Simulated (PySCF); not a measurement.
# NiN2H6 (+2): ligand-field states, part 2 of 2

PySCF 2.14.0. Atoms count from 0. The steps go on from the part before.

### 6 Ligand-field states: state-averaged CASSCF (bond angle at 135°)

The job: settings as JSON, then the geometry in Å.

```
{"job": {"kind": "lf", "basis": {"metal": "x2c-TZVPall", "ligand": "x2c-SVPall"}, "nevpt": true, "reuse": true}, "charge": 2, "metal": "Ni", "open_shell": "d8"}
Ni     0.000000     0.000000     0.000000
N      0.719445     0.000000     1.736894
H     -0.001804     0.000000     2.458142
H      1.304133    -0.816105     1.917206
H      1.304133     0.816105     1.917206
N      0.719445     0.000000    -1.736894
H     -0.001804     0.000000    -2.458142
H      1.304133     0.816105    -1.917206
H      1.304133    -0.816105    -1.917206
```

With the program's defaults for keys left out, this is: state-averaged CASSCF of the metal d shell, SC-NEVPT2 on the averaged canonical orbitals, state-interaction spin-orbit coupling.

Standard output:

```text
basis functions 106, electrons 46, active (8e, 5o)
start from the orbitals of the previous structure
stage 1: DIIS on the effective Fock matrix, level shift 0.30
cycle   1  E = -1629.0279265253  dE = -1.629e+03  max|g| = 1.865e+00
cycle   2  E = -1630.6842383871  dE = -1.656e+00  max|g| = 3.690e-01
cycle   3  E = -1630.8115054787  dE = -1.273e-01  max|g| = 1.467e-01
cycle   4  E = -1630.7922303409  dE =  1.928e-02  max|g| = 1.216e-01
cycle   5  E = -1630.7927488221  dE = -5.185e-04  max|g| = 1.252e-01
cycle   6  E = -1630.8255419717  dE = -3.279e-02  max|g| = 6.189e-02
cycle   7  E = -1630.8340022009  dE = -8.460e-03  max|g| = 2.395e-02
cycle   8  E = -1630.8322019025  dE =  1.800e-03  max|g| = 4.449e-02
cycle   9  E = -1630.8350291109  dE = -2.827e-03  max|g| = 2.599e-02
cycle  10  E = -1630.8346107257  dE =  4.184e-04  max|g| = 2.565e-02
cycle  11  E = -1630.8301230468  dE =  4.488e-03  max|g| = 6.115e-02
cycle  12  E = -1630.8179763331  dE =  1.215e-02  max|g| = 1.066e-01
cycle  13  E = -1630.7912508905  dE =  2.673e-02  max|g| = 1.606e-01
cycle  14  E = -1630.7348790100  dE =  5.637e-02  max|g| = 1.965e-01
cycle  15  E = -1630.6725730124  dE =  6.231e-02  max|g| = 2.088e-01
stage 2: quasi-Newton rotations from the point of smallest gradient
cycle  17  E = -1630.8361552342  dE = -2.153e-03  max|g| = 3.415e-02
cycle  18  E = -1630.8365191151  dE = -3.639e-04  max|g| = 1.370e-02
cycle  19  E = -1630.8365860081  dE = -6.689e-05  max|g| = 1.304e-03
cycle  20  E = -1630.8365881284  dE = -2.120e-06  max|g| = 5.187e-04
cycle  21  E = -1630.8365884216  dE = -2.933e-07  max|g| = 8.282e-05
cycle  22  E = -1630.8365884477  dE = -2.602e-08  max|g| = 3.298e-05
cycle  23  E = -1630.8365884490  dE = -1.312e-09  max|g| = 1.060e-05
cycle  24  E = -1630.8365884492  dE = -1.912e-10  max|g| = 2.043e-06
converged average energy = -1630.8365884492

 mult deg   label        CASSCF/cm-1   NEVPT2/cm-1
   3   1   3B1                 0.0           0.0
   3   1   3B2              1581.1        2506.6
   3   1   3A2              1621.5        2671.0
   3   1   3B2              2216.4        3668.3
   3   1   3A1              2264.1        3719.8
   3   1   3B1              4080.1        5958.0
   3   1   3A2              4644.1        6985.6
   1   1   1A1             16127.1       14294.9
   1   1   1B1             16783.2       14727.9
   1   1   1A1             17367.1       15911.6
   1   1   1B2             16960.1       15930.6
   3   1   3B1             19224.1       17558.0
   1   1   1A2             18603.8       17931.1
   3   1   3A2             20622.2       19225.6
   1   1   1B1             23046.5       21445.9
   1   1   1A1             23297.0       21898.1
   1   1   1A2             25008.0       23984.1
   1   1   1B2             25545.4       24441.2
   3   1   3B2             25284.8       24956.9
   1   1   1A1             27074.5       26870.0
   1   1   1B1             28976.5       29033.8
   1   1   1A2             29005.5       29066.1
   1   1   1B2             32024.1       32735.0
   1   1   1A1             32024.3       32735.2
   1   1   1A1             63428.3       56695.8

spin-orbit levels / cm-1
      0.00  x1  3B1 0.91 3B2 0.07
     22.98  x1  3B1 0.92 3B2 0.06
    135.79  x1  3B1 0.95
   2144.66  x1  3A2 0.53 3B2 0.38 3B2 0.07
   2166.50  x1  3A2 0.49 3B2 0.43 3B2 0.07
   2904.51  x1  3B2 0.79 3A1 0.10 3B2 0.05
   2976.75  x1  3A2 0.94 3B1 0.03
   3015.91  x1  3B2 0.36 3B2 0.30 3A1 0.17
   3351.93  x1  3B2 0.52 3A1 0.31 3B2 0.13
   3376.03  x1  3B2 0.49 3B2 0.22 3A2 0.20
   3629.08  x1  3A1 0.48 3A2 0.24 3B2 0.19
   4015.74  x1  3A1 0.93 3A2 0.03
   4187.00  x1  3B2 0.63 3A2 0.22 3B1 0.08
   4694.86  x1  3A1 0.57 3B2 0.40
   4764.90  x1  3B2 0.53 3A1 0.32 3A2 0.12
   5874.54  x1  3B1 0.76 3A2 0.22
   5963.98  x1  3B1 0.67 3A2 0.23 3B2 0.06
   6398.07  x1  3B1 0.96 3B2 0.03
   7437.83  x1  3A2 0.96 3A1 0.03
   7735.82  x1  3A2 0.75 3B1 0.23
   7778.99  x1  3A2 0.74 3B1 0.22
  14567.96  x1  1A1 0.93 3B1 0.04
  15018.97  x1  1B1 0.97
  15996.69  x1  1B2 0.83 3B1 0.12 3A2 0.03
  16175.91  x1  1A1 0.96
  17271.85  x1  3B1 0.63 1A2 0.37
  17954.73  x1  3B1 0.93 1A1 0.04
  18112.48  x1  3B1 0.86 1B2 0.13
  18850.68  x1  1A2 0.62 3B1 0.37
  19562.78  x1  3A2 0.95
```

Run time: 2.5 s. Hardware: 1 thread of Intel Xeon Platinum 8559C, shared host; peak memory 0.25 GiB.

From this job:

```csv
quantity,value
spin-orbit constant ζ,642 cm⁻¹
```

Powder susceptibility:

```csv
T (K),χT (cm³ K/mol),μ(eff)
2,0.169,1.16
20,1.202,3.10
100,1.811,3.81
300,1.988,3.99
```

### 7 Ligand-field states: state-averaged CASSCF (bond angle at 120°)

The job: settings as JSON, then the geometry in Å.

```
{"job": {"kind": "lf", "basis": {"metal": "x2c-TZVPall", "ligand": "x2c-SVPall"}, "nevpt": true, "reuse": true}, "charge": 2, "metal": "Ni", "open_shell": "d8"}
Ni     0.000000     0.000000     0.000000
N      0.940000     0.000000     1.628128
H      0.319063     0.000000     2.437348
H      1.543221    -0.816105     1.730580
H      1.543221     0.816105     1.730580
N      0.940000     0.000000    -1.628128
H      0.319063     0.000000    -2.437348
H      1.543221     0.816105    -1.730580
H      1.543221    -0.816105    -1.730580
```

Level: state-averaged CASSCF of the metal d shell, SC-NEVPT2 on the averaged canonical orbitals, state-interaction spin-orbit coupling.

Standard output:

```text
basis functions 106, electrons 46, active (8e, 5o)
start from the orbitals of the previous structure
stage 1: DIIS on the effective Fock matrix, level shift 0.30
cycle   1  E = -1629.1089040245  dE = -1.629e+03  max|g| = 1.867e+00
cycle   2  E = -1630.6806457065  dE = -1.572e+00  max|g| = 4.214e-01
cycle   3  E = -1630.8036685586  dE = -1.230e-01  max|g| = 1.646e-01
cycle   4  E = -1630.7886513960  dE =  1.502e-02  max|g| = 1.056e-01
cycle   5  E = -1630.7919049754  dE = -3.254e-03  max|g| = 1.142e-01
cycle   6  E = -1630.8240755961  dE = -3.217e-02  max|g| = 3.913e-02
cycle   7  E = -1630.8261920820  dE = -2.116e-03  max|g| = 2.692e-02
cycle   8  E = -1630.8247613029  dE =  1.431e-03  max|g| = 3.770e-02
cycle   9  E = -1630.8257010716  dE = -9.398e-04  max|g| = 3.393e-02
cycle  10  E = -1630.8260719074  dE = -3.708e-04  max|g| = 2.957e-02
cycle  11  E = -1630.8255959454  dE =  4.760e-04  max|g| = 2.942e-02
cycle  12  E = -1630.8239365452  dE =  1.659e-03  max|g| = 4.036e-02
cycle  13  E = -1630.8205322672  dE =  3.404e-03  max|g| = 6.116e-02
cycle  14  E = -1630.8124342198  dE =  8.098e-03  max|g| = 9.273e-02
cycle  15  E = -1630.7954437669  dE =  1.699e-02  max|g| = 1.333e-01
stage 2: quasi-Newton rotations from the point of smallest gradient
cycle  17  E = -1630.8281864932  dE = -1.994e-03  max|g| = 2.640e-02
cycle  18  E = -1630.8284131433  dE = -2.267e-04  max|g| = 1.437e-02
cycle  19  E = -1630.8284775277  dE = -6.438e-05  max|g| = 8.994e-04
cycle  20  E = -1630.8284789107  dE = -1.383e-06  max|g| = 4.180e-04
cycle  21  E = -1630.8284791345  dE = -2.237e-07  max|g| = 6.578e-05
cycle  22  E = -1630.8284791501  dE = -1.560e-08  max|g| = 2.254e-05
cycle  23  E = -1630.8284791509  dE = -8.381e-10  max|g| = 7.754e-06
converged average energy = -1630.8284791509

 mult deg   label        CASSCF/cm-1   NEVPT2/cm-1
   3   1   3B1                 0.0           0.0
   3   1   3B2              1529.5        2378.5
   3   1   3A2              1809.5        2841.5
   3   1   3A1              4362.0        6755.5
   3   1   3B2              4395.2        6837.1
   3   1   3B1              4835.2        6880.1
   3   1   3A2              6178.5        9323.3
   1   1   1A1             15364.9       12431.8
   1   1   1B1             17027.8       15042.6
   1   1   1B2             17695.8       16801.8
   1   1   1A2             18919.9       18199.2
   3   1   3B1             19880.0       18672.1
   1   1   1A1             20103.9       20064.2
   1   1   1B1             23056.0       21332.0
   3   1   3A2             22336.7       21604.8
   1   1   1A1             24517.9       24125.0
   3   1   3B2             26119.1       26297.9
   1   1   1B2             26816.0       26437.0
   1   1   1A2             27040.0       26951.1
   1   1   1A1             28964.4       29435.1
   1   1   1A2             29973.7       30579.9
   1   1   1B1             29937.1       30609.0
   1   1   1B2             33017.1       34252.3
   1   1   1A1             33020.8       34258.9
   1   1   1A1             64525.9       58358.0

spin-orbit levels / cm-1
      0.00  x1  3B1 0.93 3B2 0.06
      2.32  x1  3B1 0.92 3B2 0.07
    110.37  x1  3B1 0.96
   2190.04  x1  3B2 0.57 3A2 0.40
   2221.18  x1  3B2 0.68 3A2 0.31
   2788.41  x1  3B2 0.93 3B1 0.07
   3119.78  x1  3A2 0.96
   3345.19  x1  3A2 0.66 3B2 0.31
   3549.66  x1  3A2 0.56 3B2 0.36 3B1 0.06
   6173.01  x1  3B2 0.47 3A1 0.33 3B1 0.20
   6392.77  x1  3A1 0.61 3B2 0.36
   6455.16  x1  3B1 0.56 3B2 0.39 3A2 0.04
   6891.63  x1  3A1 0.79 3B1 0.11 3A2 0.09
   7033.17  x1  3B1 0.81 3A1 0.16
   7261.18  x1  3B1 0.58 3A1 0.42
   7606.81  x1  3B2 0.60 3A1 0.33 3A2 0.04
   7618.66  x1  3B2 0.58 3B1 0.35
   7876.28  x1  3B2 0.53 3A1 0.25 3B1 0.21
   9742.73  x1  3A2 0.92 3B1 0.05
   9762.34  x1  3A2 0.93 3A1 0.05
   9849.98  x1  3A2 0.88 3B1 0.06 3A1 0.04
  12830.64  x1  1A1 0.94
  15346.39  x1  1B1 0.97
  16883.91  x1  1B2 0.87 3B1 0.10
  17929.62  x1  1A2 0.63 3B1 0.36
  18930.46  x1  3B1 0.97
  19154.45  x1  3B1 0.89 1B2 0.11
  19494.58  x1  3B1 0.64 1A2 0.36
  20119.58  x1  1A1 0.87 3A2 0.11
  21495.65  x1  1B1 0.76 3A2 0.23
```

Wall time 2.4 s (1 thread of Intel Xeon Platinum 8559C, shared host); peak memory 0.25 GiB.

From this job:

```csv
quantity,value
spin-orbit constant ζ,643 cm⁻¹
```

Powder susceptibility:

```csv
T (K),χT (cm³ K/mol),μ(eff)
2,0.971,2.79
20,1.342,3.27
100,1.716,3.71
300,1.857,3.85
```

### 8 The runs side by side

From the NEVPT2 states (cm⁻¹; the spread is that of the fitted one-electron ligand-field levels):

```csv
step,setting,ground state,next state,orbital spread,Racah B,ζ,"μ(eff), 300 K"
2,as given,3Eg,3Eg at 1722,7544,1094,642,4.64
3,bond angle at 170,3B2,3A1 at 38,7432,1093,642,4.68
4,bond angle at 160,3B2,3A1 at 72,7092,1091,642,4.82
5,bond angle at 150,3B1,3B2 at 843,6553,1090,642,4.52
6,bond angle at 135,3B1,3B2 at 2507,5924,1094,642,3.99
7,bond angle at 120,3B1,3B2 at 2378,8111,1106,643,3.85
```

### 9 Results

This closing draws on all 2 parts.

```
                                                         quantity       value
            spin-orbit constant ζ (step 2, state-averaged CASSCF)    642 cm⁻¹
ground multiplicity, μ(eff) at 300 K (step 2, 2 donors at 1.88 Å)  3, 4.64 μB
ground multiplicity, μ(eff) at 300 K (step 3, 2 donors at 1.88 Å)  3, 4.68 μB
ground multiplicity, μ(eff) at 300 K (step 4, 2 donors at 1.88 Å)  3, 4.82 μB
ground multiplicity, μ(eff) at 300 K (step 5, 2 donors at 1.88 Å)  3, 4.52 μB
ground multiplicity, μ(eff) at 300 K (step 6, 2 donors at 1.88 Å)  3, 3.99 μB
ground multiplicity, μ(eff) at 300 K (step 7, 2 donors at 1.88 Å)  3, 3.85 μB
```

In words: In step 2, χT goes from 1.97 at 2 K to 2.70 cm³ K/mol at 300 K, as higher levels fill or mix in. The spread of the ligand-field levels runs from 5924 cm⁻¹ (bond angle at 135) to 8111 cm⁻¹ (bond angle at 120); μ(eff) at 300 K: 3.85 to 4.82 μB.
